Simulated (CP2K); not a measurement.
**C2H6STe (SMILES CC(S)[TeH]): GFN2-xTB**

Aim: the vertical electron affinity of C2H6STe at GFN2-xTB, from 2 runs. 

The calculation is run with CP2K 2026.2.

1 further run of the same task is left out (it didn't finish).

## 1. The structure to begin with

The species is C2H6STe (10 atoms), meant as a singlet with charge 0. As SMILES, `CC(S)[TeH]`. The shape comes from GFN2-xTB, which is rough for such elements, and wasn't checked as a minimum. This is one conformer, not always the lowest.

Bond lengths: C1–C2 1.508 Å, C2–S3 1.826 Å, C2–Te4 2.180 Å, C1–H5 1.088 Å, C1–H6 1.091 Å, C1–H7 1.090 Å, C2–H8 1.087 Å, S3–H9 1.335 Å, Te4–H10 1.641 Å. Some angles: C1–C2–S3 111.6°, C1–C2–Te4 110.2°, S3–C2–Te4 107.8°, C1–C2–H8 111.5°, S3–C2–H8 107.4°, Te4–C2–H8 108.2°, C2–C1–H5 110.6°, C2–C1–H6 110.7°, C2–C1–H7 110.1°, C2–S3–H9 96.7°.

## 2. Energy and forces at GFN2-xTB

The input, molecule.xyz:

```xyz
10

C     -0.460950     1.141330     0.004330
C     -0.099970    -0.322590    -0.029880
S      1.512820    -0.598460    -0.839560
Te     0.027860    -1.112730     1.997440
H      0.302070     1.710670     0.531150
H     -0.548260     1.540610    -1.007060
H     -1.414990     1.280420     0.511980
H     -0.840100    -0.903090    -0.575010
H      1.170810    -0.113680    -2.035680
H      0.350700    -2.622480     1.442290
```

The input, job.inp:

```
&GLOBAL
   PROJECT_NAME job
   RUN_TYPE ENERGY_FORCE
   PRINT_LEVEL MEDIUM
&END GLOBAL
&FORCE_EVAL
   METHOD Quickstep
   &DFT
      &QS
         METHOD XTB
         EPS_DEFAULT 1.0E-10
         &XTB
            GFN_TYPE TBLITE
            &TBLITE
               METHOD GFN2
            &END TBLITE
            CHECK_ATOMIC_CHARGES F
         &END XTB
      &END QS
      &POISSON
         PERIODIC NONE
         POISSON_SOLVER ANALYTIC
      &END POISSON
      ! self-consistent field
      &SCF
         SCF_GUESS ATOMIC
         EPS_SCF 1.0E-06
         MAX_SCF 150
         ADDED_MOS 8
         &DIAGONALIZATION
            ALGORITHM STANDARD
         &END DIAGONALIZATION
         &MIXING
            METHOD DIRECT_P_MIXING
            ALPHA 0.4
         &END MIXING
         &SMEAR ON
            METHOD FERMI_DIRAC
            ELECTRONIC_TEMPERATURE [K] 300
         &END SMEAR
      &END SCF
      ! extra output
      &PRINT
         &MOMENTS
            PERIODIC F
            REFERENCE COM
            MAX_MOMENT 1
         &END MOMENTS
         &MO ON
            ENERGIES T
            OCCUPATION_NUMBERS T
            NDIGITS 6
            &EACH
               QS_SCF 0
            &END EACH
            ADD_LAST NUMERIC
         &END MO
         &HIRSHFELD OFF
         &END HIRSHFELD
      &END PRINT
   &END DFT
   ! structure
   &SUBSYS
      ! vacuum box
      &CELL
         ABC 10.9 12.3 12
         PERIODIC NONE
      &END CELL
      &TOPOLOGY
         COORD_FILE_NAME molecule.xyz
         COORD_FILE_FORMAT XYZ
         &CENTER_COORDINATES
         &END CENTER_COORDINATES
      &END TOPOLOGY
   &END SUBSYS
   ! extra output
   &PRINT
      &FORCES ON
      &END FORCES
   &END PRINT
&END FORCE_EVAL
```

Command:

```bash
$ OMP_NUM_THREADS=1 cp2k.psmp -i job.inp -o job.out
```

The program printed:

```text
CP2K| version string:                                       CP2K version 2026.2
[...]
 GLOBAL| Method name                                                        CP2K
[...]
 GLOBAL| Run type                                                   ENERGY_FORCE
[...]
                             - Atoms:                                         10
[...]
                             - Spherical basis functions:                     32
[...]
 Number of electrons:                                                         26
[...]
  *** SCF run converged in    14 steps ***
[...]
  Fermi energy:                                                -0.25711314581631
[...]
 TB_DIPOLE| Moment [Debye]         -1.41782604       0.01713523       0.51437057
 TB_DIPOLE| Derivative [a.u.]       0.00000000       0.00000000       0.00000000
[...]
 ENERGY| Total FORCE_EVAL ( QS ) energy [hartree]            -13.650539729815561
 FORCES| Atomic forces [hartree/bohr]
 FORCES|   Atom     x               y               z               |f|
 FORCES|      1 -2.25969100E-04 -3.99826479E-04 -1.34068223E-04   4.78432373E-04
 FORCES|      2  1.24574320E-04  2.86113373E-04 -3.00542135E-04   4.33249580E-04
 FORCES|      3 -2.30692836E-04  1.43742058E-05  1.47267498E-05   2.31608893E-04
 FORCES|      4  9.65384884E-05 -5.33988657E-05  2.26854493E-04   2.52257962E-04
 FORCES|      5  1.02290978E-04  1.23889931E-04  3.66039094E-05   1.64778655E-04
 FORCES|      6  3.76252706E-05 -7.18635904E-05  1.80886013E-04   1.98241737E-04
 FORCES|      7  1.17511048E-04  6.12646544E-05 -5.36995263E-05   1.42988963E-04
 FORCES|      8 -7.49800000E-05  1.61008117E-05 -1.35406689E-04   1.55615577E-04
 FORCES|      9  3.73602040E-05 -2.75605427E-05  2.05303396E-04   2.10487179E-04
 FORCES|     10  1.57416273E-05  5.09065018E-05 -4.06579877E-05   6.70249410E-05
 FORCES| Sum    -3.03881540E-17 -1.98666496E-16  2.42319186E-17
 FORCES| Total atomic force                                       2.02432710E-16
[...]
```

It took 0.95 s on 1 thread of Intel Xeon 6975P-C (Granite Rapids), shared host; peak memory 0.19 GiB.

## 3. The doublet anion

molecule.xyz is that of step 2.

The input, calc.inp:

```
&force_eval
   method Quickstep
   &dft
      charge -1
      multiplicity 2
      lsd T
      &qs
         method XTB
         eps_default 1.0E-10
         &xtb
            gfn_type TBLITE
            &tblite
               method GFN2
            &end
            check_atomic_charges F
         &end
      &end
      &poisson
         periodic NONE
         poisson_solver ANALYTIC
      &end
      &scf
         scf_guess ATOMIC
         eps_scf 1.0E-06
         max_scf 150
         added_mos 2
         &diagonalization
            algorithm STANDARD
         &end
         &mixing
            method DIRECT_P_MIXING
            alpha 0.4
         &end
         &smear ON
            method FERMI_DIRAC
            electronic_temperature [K] 300
         &end
      &end
      &print
         &moments
            periodic F
            reference COM
            max_moment 1
         &end
         &mo ON
            energies T
            occupation_numbers T
            ndigits 6
            &each
               qs_scf 0
            &end
            add_last NUMERIC
         &end
         &hirshfeld OFF
         &end
      &end
   &end
   # structure
   &subsys
      &cell
         abc [angstrom] 10.9 12.3 12
         periodic NONE
      &end
      &topology
         coord_file_name molecule.xyz
         coord_file_format XYZ
         &center_coordinates
         &end
      &end
   &end
   # extra output
   &print
      &forces ON
      &end
   &end
&end
&global
   project_name calc
   run_type ENERGY_FORCE
   print_level MEDIUM
&end
```

Command:

```bash
$ OMP_NUM_THREADS=1 cp2k.psmp -i calc.inp -o calc.out
```

The program printed:

```text
CP2K| version string:                                       CP2K version 2026.2
[...]
 GLOBAL| Method name                                                        CP2K
[...]
 GLOBAL| Run type                                                   ENERGY_FORCE
[...]
                             - Atoms:                                         10
[...]
                             - Spherical basis functions:                     32
[...]
 Number of electrons:                                                         14
[...]
  *** SCF run converged in    20 steps ***
[...]
  Fermi energy:                                                -0.00710718832781
[...]
 TB_DIPOLE| Moment [Debye]         -2.54457565      -0.91391976       6.65504480
 TB_DIPOLE| Derivative [a.u.]       0.00000000       0.00000000       0.00000000
[...]
 ENERGY| Total FORCE_EVAL ( QS ) energy [hartree]            -13.767099424911279
 FORCES| Atomic forces [hartree/bohr]
 FORCES|   Atom     x               y               z               |f|
 FORCES|      1 -4.71190734E-03 -3.20704287E-03 -3.62378564E-03   6.75418515E-03
 FORCES|      2 -1.66990847E-02  8.35798828E-03 -1.19587633E-02   2.21749277E-02
 FORCES|      3  4.67218805E-02 -1.07784425E-02 -1.27847271E-02   4.96241693E-02
 FORCES|      4 -5.87934625E-03  1.00920385E-02  5.46231833E-02   5.58579279E-02
 FORCES|      5  2.68483253E-03 -4.38633043E-04  2.38418866E-03   3.61733054E-03
 FORCES|      6 -6.11577013E-04  2.88864508E-03 -2.56820730E-03   3.91330878E-03
 FORCES|      7 -2.24043717E-03  1.60236164E-03  8.52275688E-04   2.88331327E-03
 FORCES|      8 -1.08249130E-02  1.45784493E-04 -9.25553899E-03   1.42430684E-02
 FORCES|      9 -1.20840423E-02  4.25517068E-03 -1.29733114E-03   1.28768639E-02
 FORCES|     10  3.64459474E-03 -1.29178702E-02 -1.63712942E-02   2.11701137E-02
 FORCES| Sum     1.33573708E-16  2.94902991E-17 -1.17961196E-16
 FORCES| Total atomic force                                       1.80627952E-16
[...]
```

Run time: 1.1 s. Hardware: 1 thread of Intel Xeon 6975P-C (Granite Rapids), shared host; peak memory 0.19 GiB.

## 4. What came out

At GFN2-xTB:

| quantity | value |
| --- | --- |
| singlet C2H6STe: total energy | -13.65054 Eh |
| singlet C2H6STe: dipole moment (from atomic charges alone) | 1.51 D |
| singlet C2H6STe: HOMO energy | -10.07 eV |
| singlet C2H6STe: LUMO energy | -6.10 eV |
| singlet C2H6STe: HOMO–LUMO gap | 3.97 eV |
| singlet C2H6STe: largest force on an atom | 0.025 eV/Å |
| doublet anion: total energy | -13.76710 Eh |
| doublet anion: HOMO energy (highest over α and β) | -0.32 eV |
| doublet anion: LUMO energy (lowest over α and β) | -0.07 eV |
| doublet anion: largest force on an atom | 2.872 eV/Å |
| vertical electron affinity (to the doublet anion) | 3.172 eV |

What this shows: At fixed nuclei the extra electron is bound by 3.17 eV (306 kJ/mol). A minimal valence basis can't be trusted even for the sign of an electron affinity. xTB total energies overstate such differences by several eV unless an empirical shift is taken off; none is applied here. The dipole (singlet C2H6STe) comes from point charges on the atoms alone, without atomic dipoles, so it is partial.
